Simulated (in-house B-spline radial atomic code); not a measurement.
# Rg³⁺: a fraction of an electron moved 5d → 7p, part 2 of 2

How does the LDA (PW92) energy of Rg³⁺ change when part of an electron is moved 5d → 7p?

Calculated with an in-house B-spline radial atomic code; scalar-relativistic (X2C) LDA (PW92), spin-polarised. How does the LDA (PW92) energy of Rg³⁺ change when part of an electron is moved 5d → 7p? The steps go on from the part before.

## 7. 0.625 electron moved 5d → 7p

Settings of the run:

```ini
Z = 111
electrons = 108.0
configuration = [Xe] 4f14 5d9.375 5f14 6s2 6p6 6d6 7s2 7p0.625
hamiltonian = x2c
method = lda,pw
spin_polarised = True
nucleus = fermi
rms_radius = 6.0522139476378785
mass_number = 282
atomic_mass = 282.169343
speed_of_light = 137.035999084
```

From the record:

```text
status: converged
iterations: 10
energy [hartree]: {"total": -45856.0749102, "kinetic": 64763.6664596, "nuclear": -126290.638106, "coulomb": 16348.054843, "xc": -677.15810644}
orbitals [hartree, bohr; first row names the columns]:
  - ["name", "occ", "eps", "<r>"]
  - ["1s up", 1.0, -6841.689, 0.0089395]
  - ["1s down", 1.0, -6841.6882, 0.0089395]
  - ["2s up", 1.0, -1386.376, 0.040677]
  - ["2s down", 1.0, -1386.3613, 0.040676]
  - ["2p up", 3.0, -1067.8311, 0.04083]
  - ["2p down", 3.0, -1067.8172, 0.04083]
  - ["3s up", 1.0, -371.75963, 0.1085]
  - ["3s down", 1.0, -371.75117, 0.1085]
  - ["3p up", 3.0, -286.4208, 0.11684]
  - ["3p down", 3.0, -286.41223, 0.11684]
  - ["3d up", 5.0, -226.41305, 0.10934]
  - ["3d down", 5.0, -226.40102, 0.10934]
  - ["4s up", 1.0, -106.65631, 0.23313]
  - ["4s down", 1.0, -106.64245, 0.23313]
  - ["4p up", 3.0, -78.860055, 0.25885]
  - ["4p down", 3.0, -78.846767, 0.25884]
  - ["4d up", 5.0, -56.40581, 0.26985]
  - ["4d down", 5.0, -56.390738, 0.26983]
  - ["5s up", 1.0, -28.534188, 0.46161]
  - ["5s down", 1.0, -28.499619, 0.46156]
  - ["5p up", 3.0, -19.20107, 0.52841]
  - ["5p down", 3.0, -19.164694, 0.5284]
  - ["4f up", 7.0, -36.481525, 0.25673]
  - ["4f down", 7.0, -36.466961, 0.2567]
  - ["5d up", 5.0, -11.131105, 0.60179]
  - ["5d down", 4.375, -11.094281, 0.60162]
  - ["5f up", 7.0, -4.039652, 0.72268]
  - ["5f down", 7.0, -3.9972097, 0.72068]
  - ["6s up", 1.0, -6.2613662, 0.94518]
  - ["6s down", 1.0, -6.2040593, 0.94221]
  - ["6p up", 3.0, -3.7217321, 1.1589]
  - ["6p down", 3.0, -3.6408196, 1.1544]
  - ["6d up", 5.0, -1.6588818, 1.5735]
  - ["6d down", 1.0, -1.5644344, 1.5816]
  - ["7s up", 1.0, -1.5107514, 2.116]
  - ["7s down", 1.0, -1.4338657, 2.1461]
  - ["7p up", 0.625, -0.97199255, 2.7294]
sum_r [bohr^k]: {"-1": 1235.433, "1": 54.74988, "2": 60.49246}
energy_minus_base [hartree]: 6.2438995
```

Wall time 0.17 s (1 thread, shared host).

## 8. 0.75 electron moved 5d → 7p

Changes to the settings of step 7:

```diff
@@ -2,3 +2,3 @@
 electrons = 108.0
-configuration = [Xe] 4f14 5d9.375 5f14 6s2 6p6 6d6 7s2 7p0.625
+configuration = [Xe] 4f14 5d9.25 5f14 6s2 6p6 6d6 7s2 7p0.75
 hamiltonian = x2c
```

From the record:

```text
status: converged
iterations: 10
energy [hartree]: {"total": -45854.8062973, "kinetic": 64762.5720423, "nuclear": -126280.887225, "coulomb": 16340.5318376, "xc": -677.022952366}
orbitals [hartree, bohr; first row names the columns]:
  - ["name", "occ", "eps", "<r>"]
  - ["1s up", 1.0, -6841.7788, 0.0089395]
  - ["1s down", 1.0, -6841.7779, 0.0089395]
  - ["2s up", 1.0, -1386.4678, 0.040677]
  - ["2s down", 1.0, -1386.4513, 0.040676]
  - ["2p up", 3.0, -1067.9229, 0.04083]
  - ["2p down", 3.0, -1067.9073, 0.04083]
  - ["3s up", 1.0, -371.84489, 0.1085]
  - ["3s down", 1.0, -371.83535, 0.1085]
  - ["3p up", 3.0, -286.5057, 0.11684]
  - ["3p down", 3.0, -286.49604, 0.11684]
  - ["3d up", 5.0, -226.49888, 0.10934]
  - ["3d down", 5.0, -226.48536, 0.10934]
  - ["4s up", 1.0, -106.73845, 0.23313]
  - ["4s down", 1.0, -106.72286, 0.23313]
  - ["4p up", 3.0, -78.941524, 0.25885]
  - ["4p down", 3.0, -78.926583, 0.25884]
  - ["4d up", 5.0, -56.487171, 0.26984]
  - ["4d down", 5.0, -56.470232, 0.26982]
  - ["5s up", 1.0, -28.610212, 0.46154]
  - ["5s down", 1.0, -28.570885, 0.46149]
  - ["5p up", 3.0, -19.273722, 0.52825]
  - ["5p down", 3.0, -19.232145, 0.52824]
  - ["4f up", 7.0, -36.562709, 0.25672]
  - ["4f down", 7.0, -36.546317, 0.25669]
  - ["5d up", 5.0, -11.199214, 0.60139]
  - ["5d down", 4.25, -11.157349, 0.60125]
  - ["5f up", 7.0, -4.1000892, 0.72108]
  - ["5f down", 7.0, -4.0534008, 0.71926]
  - ["6s up", 1.0, -6.3074392, 0.94383]
  - ["6s down", 1.0, -6.2475747, 0.94098]
  - ["6p up", 3.0, -3.7578408, 1.1561]
  - ["6p down", 3.0, -3.6751236, 1.1518]
  - ["6d up", 5.0, -1.6826094, 1.5656]
  - ["6d down", 1.0, -1.586457, 1.573]
  - ["7s up", 1.0, -1.525238, 2.1082]
  - ["7s down", 1.0, -1.4459398, 2.1371]
  - ["7p up", 0.75, -0.98180205, 2.7173]
sum_r [bohr^k]: {"-1": 1235.345, "1": 54.89744, "2": 61.07181}
energy_minus_base [hartree]: 7.51251242
```

Run time: 0.17 s. Hardware: 1 thread, shared host.

## 9. 0.875 electron moved 5d → 7p

Changes to the settings of step 8:

```diff
@@ -2,3 +2,3 @@
 electrons = 108.0
-configuration = [Xe] 4f14 5d9.25 5f14 6s2 6p6 6d6 7s2 7p0.75
+configuration = [Xe] 4f14 5d9.125 5f14 6s2 6p6 6d6 7s2 7p0.875
 hamiltonian = x2c
```

From the record:

```text
status: converged
iterations: 10
energy [hartree]: {"total": -45853.531017, "kinetic": 64761.4722974, "nuclear": -126271.120671, "coulomb": 16333.0056352, "xc": -676.88827878}
orbitals [hartree, bohr; first row names the columns]:
  - ["name", "occ", "eps", "<r>"]
  - ["1s up", 1.0, -6841.8687, 0.0089395]
  - ["1s down", 1.0, -6841.8676, 0.0089395]
  - ["2s up", 1.0, -1386.5598, 0.040676]
  - ["2s down", 1.0, -1386.5416, 0.040676]
  - ["2p up", 3.0, -1068.0148, 0.04083]
  - ["2p down", 3.0, -1067.9976, 0.04083]
  - ["3s up", 1.0, -371.9303, 0.1085]
  - ["3s down", 1.0, -371.91969, 0.1085]
  - ["3p up", 3.0, -286.59076, 0.11684]
  - ["3p down", 3.0, -286.58, 0.11684]
  - ["3d up", 5.0, -226.58487, 0.10934]
  - ["3d down", 5.0, -226.56986, 0.10934]
  - ["4s up", 1.0, -106.82072, 0.23312]
  - ["4s down", 1.0, -106.80339, 0.23312]
  - ["4p up", 3.0, -79.023119, 0.25884]
  - ["4p down", 3.0, -79.006519, 0.25883]
  - ["4d up", 5.0, -56.568656, 0.26983]
  - ["4d down", 5.0, -56.549842, 0.26981]
  - ["5s up", 1.0, -28.686314, 0.46147]
  - ["5s down", 1.0, -28.642208, 0.46141]
  - ["5p up", 3.0, -19.346437, 0.52809]
  - ["5p down", 3.0, -19.299635, 0.52808]
  - ["4f up", 7.0, -36.64402, 0.25671]
  - ["4f down", 7.0, -36.625792, 0.25667]
  - ["5d up", 5.0, -11.267376, 0.60099]
  - ["5d down", 4.125, -11.220444, 0.60087]
  - ["5f up", 7.0, -4.1606095, 0.71951]
  - ["5f down", 7.0, -4.1096428, 0.71785]
  - ["6s up", 1.0, -6.3535081, 0.94247]
  - ["6s down", 1.0, -6.2910721, 0.93975]
  - ["6p up", 3.0, -3.7939468, 1.1534]
  - ["6p down", 3.0, -3.7094119, 1.1493]
  - ["6d up", 5.0, -1.7063714, 1.5579]
  - ["6d down", 1.0, -1.6085161, 1.5646]
  - ["7s up", 1.0, -1.5396588, 2.1004]
  - ["7s down", 1.0, -1.4579661, 2.1283]
  - ["7p up", 0.875, -0.99148086, 2.7052]
sum_r [bohr^k]: {"-1": 1235.258, "1": 55.04331, "2": 61.63865}
energy_minus_base [hartree]: 8.7877927
```

Wall time 0.17 s (1 thread, shared host).

## 10. 1 electron moved 5d → 7p

Changes to the settings of step 9:

```diff
@@ -2,3 +2,3 @@
 electrons = 108.0
-configuration = [Xe] 4f14 5d9.125 5f14 6s2 6p6 6d6 7s2 7p0.875
+configuration = [Xe] 4f14 5d9 5f14 6s2 6p6 6d6 7s2 7p1
 hamiltonian = x2c
```

From the record:

```text
status: converged
iterations: 10
energy [hartree]: {"total": -45852.2490507, "kinetic": 64760.3671898, "nuclear": -126261.338548, "coulomb": 16325.4763898, "xc": -676.754082678}
orbitals [hartree, bohr; first row names the columns]:
  - ["name", "occ", "eps", "<r>"]
  - ["1s up", 1.0, -6841.9588, 0.0089395]
  - ["1s down", 1.0, -6841.9575, 0.0089395]
  - ["2s up", 1.0, -1386.652, 0.040676]
  - ["2s down", 1.0, -1386.632, 0.040676]
  - ["2p up", 3.0, -1068.107, 0.04083]
  - ["2p down", 3.0, -1068.0881, 0.04083]
  - ["3s up", 1.0, -372.01588, 0.1085]
  - ["3s down", 1.0, -372.00418, 0.1085]
  - ["3p up", 3.0, -286.67597, 0.11684]
  - ["3p down", 3.0, -286.6641, 0.11684]
  - ["3d up", 5.0, -226.67101, 0.10934]
  - ["3d down", 5.0, -226.6545, 0.10934]
  - ["4s up", 1.0, -106.90311, 0.23312]
  - ["4s down", 1.0, -106.88405, 0.23312]
  - ["4p up", 3.0, -79.104838, 0.25883]
  - ["4p down", 3.0, -79.086573, 0.25882]
  - ["4d up", 5.0, -56.650264, 0.26982]
  - ["4d down", 5.0, -56.629568, 0.2698]
  - ["5s up", 1.0, -28.762495, 0.46141]
  - ["5s down", 1.0, -28.713588, 0.46133]
  - ["5p up", 3.0, -19.419212, 0.52793]
  - ["5p down", 3.0, -19.367161, 0.52792]
  - ["4f up", 7.0, -36.725455, 0.2567]
  - ["4f down", 7.0, -36.705386, 0.25666]
  - ["5d up", 5.0, -11.33559, 0.60059]
  - ["5d down", 4.0, -11.283565, 0.6005]
  - ["5f up", 7.0, -4.2212113, 0.71795]
  - ["5f down", 7.0, -4.1659341, 0.71645]
  - ["6s up", 1.0, -6.3995724, 0.94113]
  - ["6s down", 1.0, -6.3345509, 0.93852]
  - ["6p up", 3.0, -3.8300497, 1.1507]
  - ["6p down", 3.0, -3.7436839, 1.1467]
  - ["6d up", 5.0, -1.7301678, 1.5503]
  - ["6d down", 1.0, -1.6306107, 1.5564]
  - ["7s up", 1.0, -1.5540176, 2.0927]
  - ["7s down", 1.0, -1.4699459, 2.1195]
  - ["7p up", 1.0, -1.0010427, 2.6931]
sum_r [bohr^k]: {"-1": 1235.17, "1": 55.18753, "2": 62.19326}
energy_minus_base [hartree]: 10.0697591
```

Wall time 0.17 s (1 thread, shared host).

## 11. Energy against the fraction

The summary covers parts 1 to 2.

| fraction | energy change (eV) | less the straight line (eV) | level 5d down (eV) | level 7p up (eV) | sum of <r²> (bohr²) |
| --- | --- | --- | --- | --- | --- |
| 0 | 0.0000 | 0.0000 | -293.32 | empty | 57.401 |
| 0.125 | 33.6240 | -0.6275 | -295.03 | -25.334 | 58.045 |
| 0.25 | 67.4255 | -1.0775 | -296.75 | -25.622 | 58.677 |
| 0.375 | 101.4057 | -1.3489 | -298.46 | -25.903 | 59.295 |
| 0.5 | 135.5653 | -1.4407 | -300.18 | -26.178 | 59.900 |
| 0.625 | 169.9052 | -1.3524 | -301.89 | -26.449 | 60.492 |
| 0.75 | 204.4259 | -1.0832 | -303.61 | -26.716 | 61.072 |
| 0.875 | 239.1280 | -0.6326 | -305.32 | -26.980 | 61.639 |
| 1 | 274.0121 | 0.0000 | -307.04 | -27.240 | 62.193 |

From fraction 0 to 1 the energy changes by 274.012 eV. It sags under the straight line by up to 1.44 eV (at 0.5). Slater's transition state, the slope from the orbital energies at fraction 0.5 (Janak's theorem), gives 273.997 eV for the whole step.
